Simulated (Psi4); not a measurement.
**r2SCAN/def2-TZVP (core potential) run of RbBr (SMILES [Br][Rb])**

What is the energy change on altering one bond length of RbBr at r2SCAN/def2-TZVP (core potential)? 

The results are computed with Psi4 1.11.

2 further runs of the same task are left out: 1 that didn't finish, 1 set aside as unsound or not needed.

### Step 1. The structure to begin with

RbBr has 2 atoms, charge 0, and is taken as a singlet. As SMILES, `[Br][Rb]`. Geometry: the measured bond length.

Bond lengths: Br1–Rb2 2.945 Å.

### Step 2. Energy and forces at r2SCAN/def2-TZVP (core potential)

Contents of brrb.xyz:

```xyz
2
BrRb
Br     0.000000     0.000000     0.000000
Rb     0.000000     0.000000     2.944744
```

Contents of run.py:

```python
import psi4

psi4.set_memory(1600000000)
psi4.set_num_threads(1)
psi4.core.set_output_file('run.log', False)

with open('brrb.xyz') as f:
    atoms = ''.join(f.readlines()[2:])
geom = psi4.geometry('0 1\n' + atoms + 'symmetry c1\nno_reorient\nno_com')

options = {'basis': 'def2-TZVP', 'reference': 'rks', 'puream': True, 'e_convergence': 1e-09, 'd_convergence': 1e-08, 'scf_type': 'pk', 'dft_radial_points': 99, 'dft_spherical_points': 590}
psi4.set_options(options)

energy_value = psi4.gradient("r2scan", molecule=geom)
print('gradient / Eh bohr^-1')
print(energy_value.np.round(6))
```

On the command line:

```
$ python run.py
```

run.log:

```text
[...]
    !!!  WARNING: ECP capability is in beta. Please check occupations closely.  !!!
[...]
  Running in c1 symmetry.
[...]
  Nuclear repulsion =   56.606218184348116
[...]
  Multiplicity = 1
[...]
  Nalpha       = 22
  Nbeta        = 22
[...]
    Number of basis functions: 81
[...]
   @RKS iter   1: -2597.83618988045055   -1.52844e+00   2.07503e-02 ADIIS/DIIS
[...]
   @RKS iter  11: -2598.33455980881308   -3.63798e-12   1.72963e-09 DIIS
[...]
    Orbital Energies [Eh]
    ---------------------
    Doubly Occupied:
       1A   -482.092513     2A    -62.168212     3A    -55.947427
       4A    -55.947427     5A    -55.947421     6A     -8.501744
       7A     -6.300194     8A     -6.300057     9A     -6.300057
      10A     -2.399796    11A     -2.399685    12A     -2.399685
      13A     -2.399492    14A     -2.399478    15A     -1.242491
      16A     -0.629978    17A     -0.623649    18A     -0.623649
      19A     -0.584573    20A     -0.181758    21A     -0.175400
      22A     -0.175400
[...]
  @RKS Final Energy: -2598.33455980881308
   => Energetics <=
    Nuclear Repulsion Energy =             56.6062181843481156
    One-Electron Energy =               -3739.6450070603950735
    Two-Electron Energy =                1179.8693120861701118
    DFT Exchange-Correlation Energy =     -95.1650830189358601
    Empirical Dispersion Energy =           0.0000000000000000
    VV10 Nonlocal Energy =                  0.0000000000000000
    Total Energy =                      -2598.3345598088130828
[...]
 Multipole Moments:
 ------------------------------------------------------------------------------------
     Multipole            Electronic (a.u.)      Nuclear  (a.u.)        Total (a.u.)
 ------------------------------------------------------------------------------------
 L = 1.  Multiply by 2.5417464519 to convert [e a0] to [Debye]
 Dipole X            :          0.0000000            0.0000000            0.0000000
 Dipole Y            :         -0.0000000            0.0000000           -0.0000000
 Dipole Z            :        -45.7289282           50.0828370            4.3539089
 Magnitude           :                                                    4.3539089
[...]
  -Total Gradient:
     Atom            X                  Y                   Z
    ------   -----------------  -----------------  -----------------
       1       -0.000000000022     0.000000000035     0.009399274453
       2        0.000000000026    -0.000000000036    -0.009444639334
[...]
```

On the terminal:

```text
gradient / Eh bohr^-1
[[-0.        0.        0.009399]
 [ 0.       -0.       -0.009445]]
```

It took 9.3 s on 1 thread of Intel Xeon 6975P-C (Granite Rapids), shared host; peak memory 0.83 GiB.

### Step 3. The distorted shape

Contents of calc.inp:

```
memory 1.6 GB

molecule {
  0 1
  Br     0.000000     0.000000    -0.441756
  Rb     0.000000     0.000000     2.944744
  symmetry c1
}

set {
  basis                def2-TZVP
  puream               true
  e_convergence        1e-09
  d_convergence        1e-08
  scf_type             pk
  dft_radial_points    99
  dft_spherical_points 590
}

result, w = gradient('r2scan', return_wfn=True)
```

On the command line:

```
$ psi4 -i calc.inp -o calc.out -n 1
```

calc.out:

```text
[...]
    !!!  WARNING: ECP capability is in beta. Please check occupations closely.  !!!
[...]
  Running in c1 symmetry.
[...]
  Nuclear repulsion =   49.222153066897981
[...]
  Multiplicity = 1
[...]
  Nalpha       = 22
  Nbeta        = 22
[...]
    Number of basis functions: 81
[...]
   @RKS iter   1: -2597.82132574574689   -1.57310e+00   2.07998e-02 DIIS/ADIIS
[...]
   @RKS iter  12: -2598.32848978788206   -4.54747e-13   1.10199e-09 DIIS
[...]
    Orbital Energies [Eh]
    ---------------------
    Doubly Occupied:
       1A   -482.081007     2A    -62.156313     3A    -55.935794
       4A    -55.935455     5A    -55.935455     6A     -8.489525
       7A     -6.288629     8A     -6.287496     9A     -6.287496
      10A     -2.387893    11A     -2.387594    12A     -2.387594
      13A     -2.386733    14A     -2.386720    15A     -1.264876
      16A     -0.644950    17A     -0.644950    18A     -0.638728
      19A     -0.580570    20A     -0.169801    21A     -0.158956
      22A     -0.158956
[...]
  @RKS Final Energy: -2598.32848978788206
   => Energetics <=
    Nuclear Repulsion Energy =             49.2221530668979810
    One-Electron Energy =               -3725.1712768036568377
    Two-Electron Energy =                1172.7575781630434903
    DFT Exchange-Correlation Energy =     -95.1369442141665616
    Empirical Dispersion Energy =           0.0000000000000000
    VV10 Nonlocal Energy =                  0.0000000000000000
    Total Energy =                      -2598.3284897878820630
[...]
 Multipole Moments:
 ------------------------------------------------------------------------------------
     Multipole            Electronic (a.u.)      Nuclear  (a.u.)        Total (a.u.)
 ------------------------------------------------------------------------------------
 L = 1.  Multiply by 2.5417464519 to convert [e a0] to [Debye]
 Dipole X            :         -0.0000000            0.0000000           -0.0000000
 Dipole Y            :         -0.0000000            0.0000000           -0.0000000
 Dipole Z            :         93.5563626          -88.3448250            5.2115376
 Magnitude           :                                                    5.2115376
[...]
  -Total Gradient:
     Atom            X                  Y                   Z
    ------   -----------------  -----------------  -----------------
       1        0.000000000049     0.000000000003    -0.015813847828
       2       -0.000000000048    -0.000000000003     0.015697076729
[...]
```

Run time: 9.9 s. Hardware: 1 thread of Intel Xeon 6975P-C (Granite Rapids), shared host; peak memory 0.83 GiB.

### Step 4. Summary of results

At r2SCAN/def2-TZVP (core potential):

| quantity | value |
| --- | --- |
| first shape: total energy | -2598.33456 Eh |
| first shape: dipole moment | 11.07 D |
| first shape: HOMO energy | -4.77 eV |
| first shape: LUMO energy | -1.18 eV |
| first shape: HOMO–LUMO gap | 3.59 eV |
| first shape: largest force on an atom | 0.486 eV/Å |
| distorted shape: total energy | -2598.32849 Eh |
| distorted shape: dipole moment | 13.25 D |
| distorted shape: HOMO energy | -4.33 eV |
| distorted shape: LUMO energy | -1.45 eV |
| distorted shape: HOMO–LUMO gap | 2.88 eV |
| distorted shape: largest force on an atom | 0.813 eV/Å |
| energy change with the Br1–Rb2 bond stretched from 2.945 to 3.386 Å | 0.165 eV |

With the Br1–Rb2 bond stretched from 2.945 to 3.386 Å the energy rises by 0.17 eV (15.9 kJ/mol). The first shape isn't relaxed at this level, so the change isn't measured from a minimum. The largest force (first shape) is 0.49 eV/Å: the shape isn't a stationary point for this species at this level.
